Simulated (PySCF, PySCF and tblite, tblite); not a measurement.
# C6H7NO2: a path driven as a shift of bonds, and NMR exchange

How fast is a shift of bonds in C6H7NO2 (`CC(=O)C1=C(NC=O)C1`), and when do the exchanging lines merge?

Computed with tblite 0.8.0 (tight binding) and PySCF 2.14.0 (DFT, with response routines of our own); each step states its level. Atoms count from 0 throughout.

### Step 1. The molecule as given

16 atoms, charge 0, multiplicity 1; geometry from: force field or distance geometry start.

Bonds of the start (Å): C0–C1 1.49, C0–H10 1.09, C0–H11 1.10, C0–H9 1.08, C1–C3 1.44, C1–O2 1.23, C3–C4 1.29, C3–C8 1.49, C4–C8 1.41, C4–N5 1.33, C6–H13 1.10, C6–O7 1.23, C8–H14 1.08, C8–H15 1.07, N5–C6 1.37, N5–H12 1.01.

### Step 2. GFN2-xTB relaxation, start minimum

The job: settings as JSON, then the geometry in Å.

```
{"job": {"xc": "GFN2-xTB", "basis": "xTB", "kind": "relax"}, "charge": 0, "multiplicity": 1}
C     -1.743100     1.479900    -0.210300
C     -1.713600     0.196600     0.547300
O     -2.669200    -0.244800     1.176500
C     -0.477500    -0.549500     0.523000
C      0.743600    -0.846200     0.231900
N      1.864800    -0.549400    -0.409400
C      2.082000     0.557600    -1.186900
O      3.149700     0.787000    -1.742200
C      0.116900    -1.799100     1.064600
H     -0.861000     2.075200     0.000600
H     -1.832100     1.272200    -1.281100
H     -2.626100     2.061300     0.109100
H      2.659200    -1.173000    -0.322200
H      1.216000     1.226100    -1.265100
H      0.338100    -1.776600     2.119200
H     -0.255400    -2.708300     0.633500
```

Run with:

```bash
> OMP_NUM_THREADS=1 python ens_run.py task.json out
```

This one command runs the whole study; its stages follow in the order run.

Output:

```text
step      E/eV     max force
  0    -744.79555    3.075
  1    -744.84602    3.789
  2    -744.99707    0.662
  3    -745.01813    0.497
  4    -745.03526    0.347
  5    -745.04856    0.341
  6    -745.05413    0.315
  7    -745.05850    0.178
  8    -745.06110    0.123
  9    -745.06226    0.125
 10    -745.06443    0.154
 11    -745.06612    0.163
 12    -745.06789    0.110
 13    -745.06940    0.102
 14    -745.07053    0.073
 15    -745.07158    0.078
 16    -745.07254    0.087
 17    -745.07335    0.083
 18    -745.07397    0.058
 19    -745.07451    0.058
 20    -745.07507    0.060
 21    -745.07573    0.075
 22    -745.07646    0.074
 23    -745.07719    0.071
 24    -745.07789    0.071
 25    -745.07857    0.060
 26    -745.07918    0.066
 27    -745.07965    0.054
 28    -745.08001    0.055
 29    -745.08030    0.049
 30    -745.08058    0.051
 31    -745.08085    0.051
 32    -745.08109    0.035
 33    -745.08132    0.039
 34    -745.08154    0.046
 35    -745.08178    0.047
 36    -745.08209    0.047
 37    -745.08251    0.053
 38    -745.08304    0.058
 39    -745.08360    0.059
 40    -745.08410    0.064
 41    -745.08452    0.068
 42    -745.08487    0.059
 43    -745.08515    0.037
 44    -745.08537    0.031
 45    -745.08554    0.031
 46    -745.08571    0.037
 47    -745.08588    0.028
 48    -745.08606    0.032
 49    -745.08619    0.025
 50    -745.08626    0.019
 51    -745.08630    0.013
 52    -745.08632    0.014
 53    -745.08634    0.014
 54    -745.08636    0.014
 55    -745.08640    0.017
 56    -745.08644    0.021
 57    -745.08650    0.021
 58    -745.08656    0.020
 59    -745.08664    0.027
 60    -745.08675    0.031
 61    -745.08691    0.036
 62    -745.08709    0.043
 63    -745.08728    0.037
 64    -745.08748    0.031
 65    -745.08767    0.035
 66    -745.08782    0.025
 67    -745.08788    0.018
 68    -745.08790    0.022
 69    -745.08793    0.014
 70    -745.08797    0.036
 71    -745.08801    0.018
 72    -745.08803    0.011
 73    -745.08805    0.021
 74    -745.08806    0.012
 75    -745.08807    0.008
 76    -745.08807    0.008
 77    -745.08808    0.008
 78    -745.08809    0.010
 79    -745.08810    0.011
 80    -745.08812    0.010
 81    -745.08813    0.012
 82    -745.08815    0.013
 83    -745.08816    0.006
 84    -745.08816    0.004
 85    -745.08816    0.004
 86    -745.08817    0.004
 87    -745.08817    0.006
 88    -745.08818    0.007
 89    -745.08818    0.006
 90    -745.08818    0.006
 91    -745.08819    0.005
 92    -745.08819    0.007
 93    -745.08820    0.008
 94    -745.08821    0.008
 95    -745.08821    0.006
 96    -745.08822    0.005
 97    -745.08822    0.004
 98    -745.08822    0.004
 99    -745.08823    0.004
100    -745.08823    0.003
101    -745.08823    0.003
102    -745.08823    0.003
```

Gain 0.293 eV; displacement 0.16 Å root mean square.

### Step 3. Relaxed scan, to the middle

The job: settings as JSON, then the geometry in Å.

```
{"job": {"xc": "GFN2-xTB", "basis": "xTB", "coordinate": [["d", [12, 5], 1], ["d", [12, 2], -1]], "kind": "drive"}, "charge": 0, "multiplicity": 1}
C     -1.658736     1.479336    -0.222476
C     -1.750702     0.208326     0.596850
O     -2.748581    -0.112084     1.205565
C     -0.552292    -0.587079     0.591706
C      0.693171    -0.818191     0.218563
N      1.821881    -0.505166    -0.443087
C      2.008264     0.611100    -1.215316
O      3.034308     0.846156    -1.789063
C      0.100401    -1.856590     1.103807
H     -0.857485     2.108899     0.159269
H     -1.446976     1.235636    -1.261623
H     -2.600869     2.017205    -0.162571
H      2.609913    -1.143277    -0.372964
H      1.115335     1.253691    -1.243191
H      0.413947    -1.916313     2.139529
H     -0.189178    -2.812707     0.683592
```

Output:

```text
point  coordinate     E/eV
  0     -4.427     -744.93919
  1     -4.101     -744.87846
  2     -3.811     -744.76371
  3     -3.521     -744.63549
  4     -3.231     -744.49845
  5     -2.940     -744.35524
  6     -2.635     -744.79510
  7     -2.340     -745.12676
  8     -2.052     -745.07604
  9     -1.765     -744.99877
 10     -1.476     -744.90044
 11     -1.189     -744.78222
 12     -0.903     -744.63939
 13     -0.620     -744.45742
 14     -0.329     -744.23371
 15     -0.006     -744.07559
```

The highest point is number 15, 19.9 kcal/mol above the first.

### Step 4. Relaxed scan, from the middle, back

The job: settings as JSON, then the geometry in Å.

```
{"job": {"xc": "GFN2-xTB", "basis": "xTB", "coordinate": [["d", [12, 5], 1], ["d", [12, 2], -1]], "kind": "drive"}, "charge": 0, "multiplicity": 1}
C     -2.430125     1.152336     0.769590
C     -1.013934     0.768024     0.492901
O     -0.050202     1.513069     0.879367
C     -0.629338    -0.367648    -0.195427
C      0.677599    -0.670363    -0.421487
N      1.737357     0.013109    -0.069939
C      3.046613    -0.304228    -0.306315
O      3.972160     0.368910     0.051915
C     -0.317534    -1.651746    -0.925863
H     -2.810794     1.728724    -0.073067
H     -3.048594     0.267435     0.886716
H     -2.479716     1.775402     1.657895
H      1.084331     0.973784     0.516586
H      3.178563    -1.253353    -0.870847
H     -0.440662    -2.594535    -0.404394
H     -0.511576    -1.706660    -1.991165
```

Output:

```text
point  coordinate     E/eV
  0     -0.189     -744.14040
  1     -0.355     -744.25320
  2     -0.511     -744.37505
  3     -0.663     -744.48902
  4     -0.814     -744.58881
  5     -0.966     -744.67599
  6     -1.118     -744.75300
  7     -1.271     -744.82229
```

### Step 5. Relaxed scan, from the middle, on

job is that of step 4.

Output:

```text
point  coordinate     E/eV
  0      0.170     -744.10121
  1      0.344     -744.20227
  2      0.505     -744.32772
  3      0.658     -744.44635
  4      0.810     -744.54937
  5      0.963     -744.63815
  6      1.116     -744.71534
  7      1.270     -744.78224
```

### Step 6. Nudged elastic band, leg 1

The job: settings as JSON, then the geometry in Å.

```
{"job": {"xc": "GFN2-xTB", "basis": "xTB", "kind": "neb"}, "charge": 0, "multiplicity": 1}
C     -2.753491     0.796407     0.589122
C     -1.298194     1.138490     0.786911
O     -0.908496     2.102399     1.415388
C     -0.385326     0.221067     0.162761
C      0.854932    -0.140300    -0.110789
N      2.181921     0.039098    -0.039293
C      3.105168    -0.792651    -0.615539
O      4.288739    -0.617576    -0.547015
C     -0.202669    -1.034388    -0.661647
H     -2.982498     0.784371    -0.474717
H     -2.951994    -0.196986     0.986449
H     -3.380243     1.527077     1.092197
H      2.529075     0.845849     0.473442
H      2.628918    -1.634913    -1.144542
H     -0.368937    -2.004701    -0.206243
H     -0.414731    -1.015283    -1.725282
```

Output:

```text
image   E - E0 / eV
  0       0.0000
  1       0.0918
  2       0.3492
  3       1.1008
  4       0.3435
  5       0.0979
  6      -0.0094
```

The highest point is number 3, 25.4 kcal/mol above the first.

### Step 7. Saddle search, leg 1

The job: settings as JSON, then the geometry in Å.

```
{"job": {"xc": "GFN2-xTB", "basis": "xTB", "kind": "saddle"}, "charge": 0, "multiplicity": 1}
C     -2.430655     1.153798     0.775390
C     -1.016259     0.759978     0.502129
O     -0.054549     1.507707     0.896423
C     -0.627390    -0.377602    -0.179198
C      0.682385    -0.669135    -0.412070
N      1.740198     0.016220    -0.064796
C      3.046423    -0.312956    -0.311103
O      3.979539     0.365518     0.015718
C     -0.305052    -1.643380    -0.940521
H     -2.824961     1.683136    -0.091825
H     -3.043072     0.273552     0.949055
H     -2.469867     1.822478     1.631251
H      1.068046     0.978548     0.527678
H      3.170415    -1.281231    -0.846805
H     -0.420875    -2.600078    -0.443689
H     -0.494327    -1.676552    -2.007637
```

Output:

```text
step      E/eV     max force
  0    -744.07393   0.0658
  1    -744.07366   0.1348
  2    -744.07421   0.0277
  3    -744.07462   0.1083
  4    -744.07442   0.0140
  5    -744.07468   0.0412
  6    -744.07452   0.0033
lowest wavenumbers (cm-1): -1517.9 -29.9 32.5 130.8 146.0 188.6
```

Point group C1; 2 imaginary modes, 1518i cm⁻¹, carried by H12.

### Step 8. Saddle search, leg 1

The job: settings as JSON, then the geometry in Å.

```
{"job": {"xc": "GFN2-xTB", "basis": "xTB", "kind": "saddle"}, "charge": 0, "multiplicity": 1}
C     -2.427884     1.151570     0.769811
C     -1.011693     0.767258     0.493122
O     -0.047962     1.512303     0.879588
C     -0.627097    -0.368414    -0.195206
C      0.679840    -0.671130    -0.421266
N      1.739598     0.012343    -0.069718
C      3.048854    -0.304994    -0.306094
O      3.974401     0.368144     0.052136
C     -0.315293    -1.652512    -0.925642
H     -2.808554     1.727958    -0.072846
H     -3.046353     0.266669     0.886937
H     -2.477475     1.774636     1.658116
H      1.086571     0.973017     0.516807
H      3.180804    -1.254120    -0.870626
H     -0.438421    -2.595301    -0.404173
H     -0.509335    -1.707426    -1.990944
```

Output:

```text
step      E/eV     max force
  0    -744.07559   0.2339
  1    -744.07406   0.1156
  2    -744.07471   0.1640
  3    -744.07406   0.1941
  4    -744.07436   0.5155
  5    -744.07644   0.0440
  6    -744.07738   0.0745
  7    -744.07808   0.1211
  8    -744.07860   0.0737
  9    -744.07877   0.1131
 10    -744.07757   0.3055
 11    -744.07891   0.0214
 12    -744.07893   0.0030
lowest wavenumbers (cm-1): -1490.3 40.5 44.0 130.1 147.4 187.4
```

Point group C1; 1 imaginary mode, 1490i cm⁻¹, carried by H12. Steps downhill from it reached both ends.

### Step 9. DFT refinement, start: B3LYP-D3(BJ)/def2-SVP

The job: settings as JSON, then the geometry in Å.

```
{"job": {"xc": "B3LYP", "basis": "def2-SVP", "kind": "refine"}, "charge": 0, "multiplicity": 1}
C     -2.753491     0.796407     0.589122
C     -1.298194     1.138490     0.786911
O     -0.908496     2.102399     1.415388
C     -0.385326     0.221067     0.162761
C      0.854932    -0.140300    -0.110789
N      2.181921     0.039098    -0.039293
C      3.105168    -0.792651    -0.615539
O      4.288739    -0.617576    -0.547015
C     -0.202669    -1.034388    -0.661647
H     -2.982498     0.784371    -0.474717
H     -2.951994    -0.196986     0.986449
H     -3.380243     1.527077     1.092197
H      2.529075     0.845849     0.473442
H      2.628918    -1.634913    -1.144542
H     -0.368937    -2.004701    -0.206243
H     -0.414731    -1.015283    -1.725282
```

Output:

```text
step      E/eV     max force
  0    -11909.81289   1.2096
  1    -11909.87116   0.1443
  2    -11909.87182   0.0230
  3    -11909.87192   0.0235
  4    -11909.87195   0.0049
```

It took 2.6 min on 1 thread of Arm Neoverse N1, shared host; peak memory 0.64 GiB.

The energy fell by 0.059 eV, and the atoms moved 0.07 Å (root mean square).

DFT refinement, saddle of leg 1: B3LYP-D3(BJ)/def2-SVP:

The job: settings as JSON, then the geometry in Å.

```
{"job": {"xc": "B3LYP", "basis": "def2-SVP", "kind": "refine"}, "charge": 0, "multiplicity": 1}
C     -2.396501     1.093554     0.840882
C     -1.007031     0.832637     0.357860
O     -0.051890     1.620051     0.686064
C     -0.643405    -0.226201    -0.455522
C      0.670100    -0.572973    -0.593713
N      1.726533     0.063910    -0.167456
C      3.025799    -0.362946    -0.203790
O      3.923225     0.175457     0.381699
C     -0.320590    -1.621555    -0.941611
H     -2.933721     1.664525     0.083904
H     -2.926661     0.159111     1.003783
H     -2.366009     1.680414     1.755035
H      1.062815     1.060374     0.381223
H      3.183179    -1.249260    -0.857920
H     -0.458307    -2.472333    -0.282320
H     -0.487537    -1.844765    -1.988117
```

Output:

```text
step      E/eV     max force
  0    -11908.68279   1.7194
  1    -11908.76506   0.7917
  2    -11908.79059   0.2567
  3    -11908.79395   0.1653
  4    -11908.79304   0.3327
  5    -11908.79640   0.0604
  6    -11908.79704   0.0553
  7    -11908.79696   0.1745
  8    -11908.79771   0.0457
  9    -11908.79825   0.0552
 10    -11908.79840   0.0817
 11    -11908.79847   0.1325
 12    -11908.79857   0.1215
 13    -11908.79894   0.1343
 14    -11908.79920   0.1325
 15    -11908.79955   0.1386
 16    -11908.79983   0.1483
 17    -11908.79989   0.1727
 18    -11908.79742   0.2182
 19    -11908.79876   0.2230
 20    -11908.79622   0.2947
 21    -11908.79170   0.6021
 22    -11908.79997   0.0845
 23    -11908.80040   0.0298
 24    -11908.80044   0.0253
```

Run time: 13 min. Hardware: 1 thread of Arm Neoverse N1, shared host; peak memory 0.65 GiB.

**What went wrong.** The run ended before it met its thresholds. Numbers from the part that failed are no properties of the molecule.

### Step 10. Shieldings, start: PBE0/pcSseg-1

The job: settings as JSON, then the geometry in Å.

```
{"job": {"kind": "nmr", "xc": "PBE0", "basis": "pcSseg-1", "pop": false}, "charge": 0, "multiplicity": 1}
C     -2.753491     0.796407     0.589122
C     -1.298194     1.138490     0.786911
O     -0.908496     2.102399     1.415388
C     -0.385326     0.221067     0.162761
C      0.854932    -0.140300    -0.110789
N      2.181921     0.039098    -0.039293
C      3.105168    -0.792651    -0.615539
O      4.288739    -0.617576    -0.547015
C     -0.202669    -1.034388    -0.661647
H     -2.982498     0.784371    -0.474717
H     -2.951994    -0.196986     0.986449
H     -3.380243     1.527077     1.092197
H      2.529075     0.845849     0.473442
H      2.628918    -1.634913    -1.144542
H     -0.368937    -2.004701    -0.206243
H     -0.414731    -1.015283    -1.725282
```

Output:

```text
coarse grid: 14096 points
cycle   1  E = -437.0952826921  dE =  1.899e+00  |g| = 1.135e+00  |ddm| = 3.815e+00
cycle   2  E = -435.9661662041  dE =  1.129e+00  |g| = 2.595e+00  |ddm| = 4.355e+00
cycle   3  E = -437.3544503117  dE = -1.388e+00  |g| = 1.932e-01  |ddm| = 3.489e+00
cycle   4  E = -437.3610952132  dE = -6.645e-03  |g| = 1.105e-01  |ddm| = 2.656e-01
cycle   5  E = -437.3637950394  dE = -2.700e-03  |g| = 2.855e-02  |ddm| = 1.160e-01
cycle   6  E = -437.3639481354  dE = -1.531e-04  |g| = 1.242e-02  |ddm| = 3.304e-02
cycle   7  E = -437.3639842055  dE = -3.607e-05  |g| = 3.575e-03  |ddm| = 1.385e-02
cycle   8  E = -437.3639866985  dE = -2.493e-06  |g| = 1.275e-03  |ddm| = 4.809e-03
final grid: 138264 points
cycle   9  E = -437.4363894817  dE = -6.808e-06  |g| = 1.591e-02  |ddm| = 3.519e-02
cycle  10  E = -437.4362313062  dE =  1.582e-04  |g| = 3.279e-02  |ddm| = 3.924e-02
cycle  11  E = -437.4364377784  dE = -2.065e-04  |g| = 2.111e-03  |ddm| = 2.896e-02
cycle  12  E = -437.4364387484  dE = -9.700e-07  |g| = 3.399e-04  |ddm| = 2.112e-03
cycle  13  E = -437.4364387632  dE = -1.484e-08  |g| = 2.273e-04  |ddm| = 5.598e-04
cycle  14  E = -437.4364387755  dE = -1.230e-08  |g| = 5.057e-05  |ddm| = 2.658e-04
cycle  15  E = -437.4364387760  dE = -5.422e-10  |g| = 1.668e-05  |ddm| = 5.732e-05
converged SCF energy = -437.4364387760

GIAO shielding tensors (ppm)
atom      isotropic    diamagn.    paramagn.     s11        s22        s33       span
  0 C      152.391     253.108    -100.717    133.143    135.700    188.331     55.188
  1 C       -3.300     243.839    -247.140    -90.908    -21.863    102.869    193.777
  2 O     -337.384     400.857    -738.242   -977.668   -382.928    348.443   1326.111
  3 C       99.606     261.733    -162.127      7.394    128.923    162.502    155.108
  4 C       56.084     259.298    -203.214    -53.764     64.829    157.188    210.953
  5 N      100.308     332.121    -231.813     22.855    112.159    165.909    143.054
  6 C       22.142     245.877    -223.735    -75.838     57.637     84.627    160.464
  7 O     -158.989     391.306    -550.295   -544.564   -268.955    336.552    881.116
  8 C      171.220     250.948     -79.728    138.534    150.878    224.247     85.713
  9 H       29.127      29.613      -0.486     26.000     28.954     32.427      6.428
 10 H       29.113      29.609      -0.495     25.956     28.986     32.398      6.443
 11 H       29.499      27.665       1.834     26.336     27.706     34.454      8.118
 12 H       24.222      34.498     -10.277     19.188     25.166     28.312      9.124
 13 H       23.111      27.526      -4.415     19.535     24.472     25.327      5.792
 14 H       29.794      31.689      -1.895     25.366     26.271     37.747     12.381
 15 H       29.798      31.704      -1.906     25.388     26.262     37.745     12.357
```

It took 42 s on 1 thread of Arm Neoverse N1, shared host; peak memory 0.86 GiB.

In short: HOMO -7.10 eV, LUMO -1.83 eV; dipole 3.47 D.

### Step 11. Shieldings, saddle of leg 1: PBE0/pcSseg-1

The job: settings as JSON, then the geometry in Å.

```
{"job": {"kind": "nmr", "xc": "PBE0", "basis": "pcSseg-1", "pop": false}, "charge": 0, "multiplicity": 1}
C     -2.396501     1.093554     0.840882
C     -1.007031     0.832637     0.357860
O     -0.051890     1.620051     0.686064
C     -0.643405    -0.226201    -0.455522
C      0.670100    -0.572973    -0.593713
N      1.726533     0.063910    -0.167456
C      3.025799    -0.362946    -0.203790
O      3.923225     0.175457     0.381699
C     -0.320590    -1.621555    -0.941611
H     -2.933721     1.664525     0.083904
H     -2.926661     0.159111     1.003783
H     -2.366009     1.680414     1.755035
H      1.062815     1.060374     0.381223
H      3.183179    -1.249260    -0.857920
H     -0.458307    -2.472333    -0.282320
H     -0.487537    -1.844765    -1.988117
```

Output:

```text
coarse grid: 14096 points
cycle   1  E = -437.1040220651  dE =  1.906e+00  |g| = 1.042e+00  |ddm| = 3.790e+00
cycle   2  E = -436.2135412544  dE =  8.905e-01  |g| = 2.342e+00  |ddm| = 2.774e+00
cycle   3  E = -437.3058448767  dE = -1.092e+00  |g| = 2.386e-01  |ddm| = 2.198e+00
cycle   4  E = -437.3160423931  dE = -1.020e-02  |g| = 1.303e-01  |ddm| = 3.141e-01
cycle   5  E = -437.3195388891  dE = -3.496e-03  |g| = 4.686e-02  |ddm| = 1.373e-01
cycle   6  E = -437.3200314062  dE = -4.925e-04  |g| = 1.097e-02  |ddm| = 5.002e-02
cycle   7  E = -437.3200574282  dE = -2.602e-05  |g| = 3.834e-03  |ddm| = 1.170e-02
cycle   8  E = -437.3200605734  dE = -3.145e-06  |g| = 7.358e-04  |ddm| = 3.555e-03
final grid: 138264 points
cycle   9  E = -437.3940116998  dE = -1.708e-05  |g| = 1.540e-02  |ddm| = 3.499e-02
cycle  10  E = -437.3938693199  dE =  1.424e-04  |g| = 3.134e-02  |ddm| = 3.164e-02
cycle  11  E = -437.3940552583  dE = -1.859e-04  |g| = 2.523e-03  |ddm| = 2.313e-02
cycle  12  E = -437.3940567146  dE = -1.456e-06  |g| = 5.834e-04  |ddm| = 2.488e-03
cycle  13  E = -437.3940567864  dE = -7.174e-08  |g| = 2.268e-04  |ddm| = 7.497e-04
cycle  14  E = -437.3940567985  dE = -1.210e-08  |g| = 5.824e-05  |ddm| = 2.342e-04
cycle  15  E = -437.3940567992  dE = -7.019e-10  |g| = 1.890e-05  |ddm| = 7.116e-05
converged SCF energy = -437.3940567992

GIAO shielding tensors (ppm)
atom      isotropic    diamagn.    paramagn.     s11        s22        s33       span
  0 C      160.164     250.536     -90.371    142.074    148.475    189.943     47.869
  1 C       -5.533     250.345    -255.878    -74.166    -41.776     99.343    173.508
  2 O      -53.067     403.548    -456.615   -320.941   -178.209    339.949    660.890
  3 C       96.948     264.545    -167.597    -40.800    108.790    222.856    263.656
  4 C        9.128     262.505    -253.377   -147.589     -4.988    179.962    327.552
  5 N       55.956     338.860    -282.904    -40.096      0.506    207.459    247.555
  6 C       19.725     244.209    -224.483    -77.658     54.706     82.129    159.787
  7 O     -209.559     395.168    -604.727   -647.685   -301.244    320.252    967.937
  8 C      158.195     257.896     -99.700    124.079    153.800    196.707     72.627
  9 H       29.059      27.586       1.473     26.163     26.739     34.273      8.110
 10 H       29.433      29.365       0.067     25.413     29.009     33.876      8.463
 11 H       29.442      28.482       0.960     25.670     28.092     34.564      8.894
 12 H        9.533      26.113     -16.580     -6.742      7.554     27.786     34.529
 13 H       22.597      26.114      -3.517     19.365     23.583     24.843      5.479
 14 H       28.686      31.752      -3.066     24.197     25.569     36.291     12.094
 15 H       28.137      30.231      -2.094     24.009     25.361     35.041     11.032
```

It took 42 s on 1 thread of Arm Neoverse N1, shared host; peak memory 0.88 GiB.

This run: HOMO -6.97 eV, LUMO -2.12 eV; dipole 5.33 D.

(Part 1 of 2 ends here.)
